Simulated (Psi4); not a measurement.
# MP2/cc-pVTZ (density fitting with cc-pvtz-jkfit, density fitting for correlation, sweep point 4) run of Si3NH9 (trisilylamine)

Aim: the vertical singlet–triplet gap of Si3NH9 (trisilylamine) at MP2/cc-pVTZ (density fitting with cc-pvtz-jkfit, density fitting for correlation, sweep point 4), from 2 runs. 

Program for the calculation: Psi4 1.11.

2 further runs of the same task are left out: 2 set aside as unsound or not needed. Runs told in other sessions of the task aren't counted.

## Step 1: The system as given

The species is Si3NH9 (13 atoms), meant as a singlet with charge 0. SMILES: `[SiH3]N([SiH3])[SiH3]`. The shape is that of a PBE0-D4/def2-TZVP optimisation.

Bond lengths: Si1–N2 1.735 Å, N2–Si3 1.735 Å, N2–Si4 1.735 Å, Si1–H5 1.488 Å, Si1–H6 1.487 Å, Si1–H7 1.487 Å, Si3–H8 1.487 Å, Si3–H9 1.487 Å, Si3–H10 1.488 Å, Si4–H11 1.487 Å, Si4–H12 1.488 Å, Si4–H13 1.487 Å. Some angles: Si1–N2–Si3 120.0°, Si1–N2–Si4 120.0°, Si3–N2–Si4 120.0°, N2–Si1–H5 107.2°, N2–Si1–H6 111.4°, N2–Si1–H7 111.4°, N2–Si3–H8 111.4°, N2–Si3–H9 111.4°, N2–Si3–H10 107.2°, N2–Si4–H11 111.4°.

## Step 2: The energy at MP2/cc-pVTZ (density fitting with cc-pvtz-jkfit, density fitting for correlation, sweep point 4)

The input, job.in:

```
memory 1600 mb

molecule {
  0 1
  Si    -0.98161824     2.72258512    -1.54173306
  N     -0.00130391    -0.00017008     0.00066140
  Si     1.48317045     0.21176271     2.91694345
  Si    -0.50189236    -2.93457460    -1.37471906
  H     -2.16961346     1.92614115    -3.96220766
  H     -2.85868320     4.14930945    -0.01358713
  H      1.18268510     4.42859207    -2.08888436
  H      0.03811578    -1.14834877     4.90593689
  H      4.07825574    -0.86139386     2.82865545
  H      1.63038011     2.94013039     3.57951923
  H     -3.23857484    -3.42707502    -1.77689058
  H      0.53972468    -4.86625264     0.38257505
  H      0.79933525    -3.14070592    -3.85630741
  units au
  symmetry c1
}

set {
  puream          true
  scf_type        df
  num_frozen_docc 16
  df_basis_scf    cc-pvtz-jkfit
}

E = energy("mp2/cc-pVTZ")
```

Launch:

```sh
$ psi4 -i job.in -o job.out -n 1
```

job.out:

```text
[...]
  Running in c1 symmetry.
[...]
  Nuclear repulsion =  292.486262596805659
[...]
  Multiplicity = 1
[...]
  Nalpha       = 29
  Nbeta        = 29
[...]
    Number of basis functions: 258
[...]
   @DF-RHF iter   1:  -926.46509411726572   -4.85500e-01   1.94328e-03 ADIIS/DIIS
[...]
   @DF-RHF iter  10:  -926.61480073190205   -1.51203e-11   1.75401e-09 DIIS
[...]
    Orbital Energies [Eh]
    ---------------------
    Doubly Occupied:
       1A    -68.794323     2A    -68.794317     3A    -68.794310
       4A    -15.535138     5A     -6.140133     6A     -6.140126
       7A     -6.140120     8A     -4.246767     9A     -4.246761
      10A     -4.246755    11A     -4.246452    12A     -4.246415
      13A     -4.246409    14A     -4.246225    15A     -4.246215
      16A     -4.246210    17A     -1.132755    18A     -0.745499
      19A     -0.745492    20A     -0.672832    21A     -0.553498
      22A     -0.553490    23A     -0.546970    24A     -0.484330
      25A     -0.484301    26A     -0.477594    27A     -0.477582
      28A     -0.469050    29A     -0.397354
[...]
  @DF-RHF Final Energy:  -926.61480073190205
   => Energetics <=
    Nuclear Repulsion Energy =            292.4862625968056591
    One-Electron Energy =               -1865.6072802324638360
    Two-Electron Energy =                 646.5062169037560125
    Total Energy =                       -926.6148007319020508
[...]
 Multipole Moments:
 ------------------------------------------------------------------------------------
     Multipole            Electronic (a.u.)      Nuclear  (a.u.)        Total (a.u.)
 ------------------------------------------------------------------------------------
 L = 1.  Multiply by 2.5417464519 to convert [e a0] to [Debye]
 Dipole X            :         -0.0016576            0.0019030            0.0002454
 Dipole Y            :         -0.0006993            0.0005445           -0.0001548
 Dipole Z            :          0.0018145           -0.0015026            0.0003119
 Magnitude           :                                                    0.0004259
[...]
```

It took 7.2 s on 1 thread of AMD EPYC 9R45 (Zen 5), shared host; peak memory 0.74 GiB.

## Step 3: The triplet

The input, job.inp:

```
memory 1600 mb

molecule system {
  0 3
  Si    -0.98161824     2.72258512    -1.54173306
  N     -0.00130391    -0.00017008     0.00066140
  Si     1.48317045     0.21176271     2.91694345
  Si    -0.50189236    -2.93457460    -1.37471906
  H     -2.16961346     1.92614115    -3.96220766
  H     -2.85868320     4.14930945    -0.01358713
  H      1.18268510     4.42859207    -2.08888436
  H      0.03811578    -1.14834877     4.90593689
  H      4.07825574    -0.86139386     2.82865545
  H      1.63038011     2.94013039     3.57951923
  H     -3.23857484    -3.42707502    -1.77689058
  H      0.53972468    -4.86625264     0.38257505
  H      0.79933525    -3.14070592    -3.85630741
  units bohr
  symmetry c1
}

set {
  basis cc-pVTZ
  reference uhf
  puream true
  scf_type df
  num_frozen_docc 16
  df_basis_scf cc-pvtz-jkfit
  maxiter 100
}

e = energy("mp2")
print_variables()
```

Launch:

```sh
$ psi4 -i job.inp -o job.out -n 1
```

job.out:

```text
[...]
  Running in c1 symmetry.
[...]
  Nuclear repulsion =  292.486262596805659
[...]
  Multiplicity = 3
[...]
  Nalpha       = 30
  Nbeta        = 28
[...]
    Number of basis functions: 258
[...]
   @DF-UHF iter   1:  -926.19053906045178   -2.10945e-01   1.74406e-03 DIIS/ADIIS
[...]
   @DF-UHF iter  14:  -926.38428389657474   -1.12323e-10   6.14460e-09 DIIS
[...]
   @S^2 Observed:                2.013201300E+00
[...]
    Orbital Energies [Eh]
    ---------------------
    Alpha Occupied:
       1A    -68.808711     2A    -68.808704     3A    -68.808704
       4A    -15.671137     5A     -6.156724     6A     -6.156714
       7A     -6.156711     8A     -4.265035     9A     -4.264976
      10A     -4.264972    11A     -4.262415    12A     -4.262410
      13A     -4.262384    14A     -4.262267    15A     -4.262253
      16A     -4.262249    17A     -1.291952    18A     -0.802424
      19A     -0.802410    20A     -0.703597    21A     -0.681728
      22A     -0.613814    23A     -0.613803    24A     -0.500293
      25A     -0.500277    26A     -0.499937    27A     -0.499917
      28A     -0.476332    29A     -0.473544    30A     -0.102928
    Alpha Virtual:
[...]
  @DF-UHF Final Energy:  -926.38428389657474
   => Energetics <=
    Nuclear Repulsion Energy =            292.4862625968056591
    One-Electron Energy =               -1863.8303054596642596
    Two-Electron Energy =                 644.9597589662839709
    Total Energy =                       -926.3842838965747433
  UHF NO Occupations:
  HONO-2 :   28  A 1.9972836
  HONO-1 :   29  A 1.0000000
  HONO-0 :   30  A 1.0000000
  LUNO+0 :   31  A 0.0027164
  LUNO+1 :   32  A 0.0010786
[...]
 Multipole Moments:
 ------------------------------------------------------------------------------------
     Multipole            Electronic (a.u.)      Nuclear  (a.u.)        Total (a.u.)
 ------------------------------------------------------------------------------------
 L = 1.  Multiply by 2.5417464519 to convert [e a0] to [Debye]
 Dipole X            :         -0.0020161            0.0019030           -0.0001131
 Dipole Y            :         -0.0005961            0.0005445           -0.0000516
 Dipole Z            :          0.0014052           -0.0015026           -0.0000974
 Magnitude           :                                                    0.0001580
[...]
```

Wall time 10 s (1 thread of AMD EPYC 9R45 (Zen 5), shared host); peak memory 0.74 GiB.

## Step 4: Outcome

Level: MP2/cc-pVTZ (density fitting with cc-pvtz-jkfit, density fitting for correlation, sweep point 4), 16 core orbitals frozen.

| quantity | value |
| --- | --- |
| singlet: total energy | -927.20951 Eh |
| singlet: HOMO energy (Hartree–Fock orbitals) | -10.81 eV |
| singlet: LUMO energy (Hartree–Fock orbitals) | 3.01 eV |
| singlet: HOMO–LUMO gap (Hartree–Fock orbitals) | 13.82 eV |
| singlet: correlation energy (16 core orbitals frozen) | -594.7 mEh |
| triplet: total energy | -926.96867 Eh |
| triplet: HOMO energy (Hartree–Fock orbitals) (highest over α and β) | -2.80 eV |
| triplet: LUMO energy (Hartree–Fock orbitals) (lowest over α and β) | -1.30 eV |
| triplet: correlation energy (16 core orbitals frozen) | -584.4 mEh |
| triplet: ⟨S²⟩ of the reference determinant | 2.013 |
| vertical energy of the triplet above the singlet | 6.553 eV |

**Reading.** At this shape the triplet lies 6.55 eV (632 kJ/mol) above the singlet.
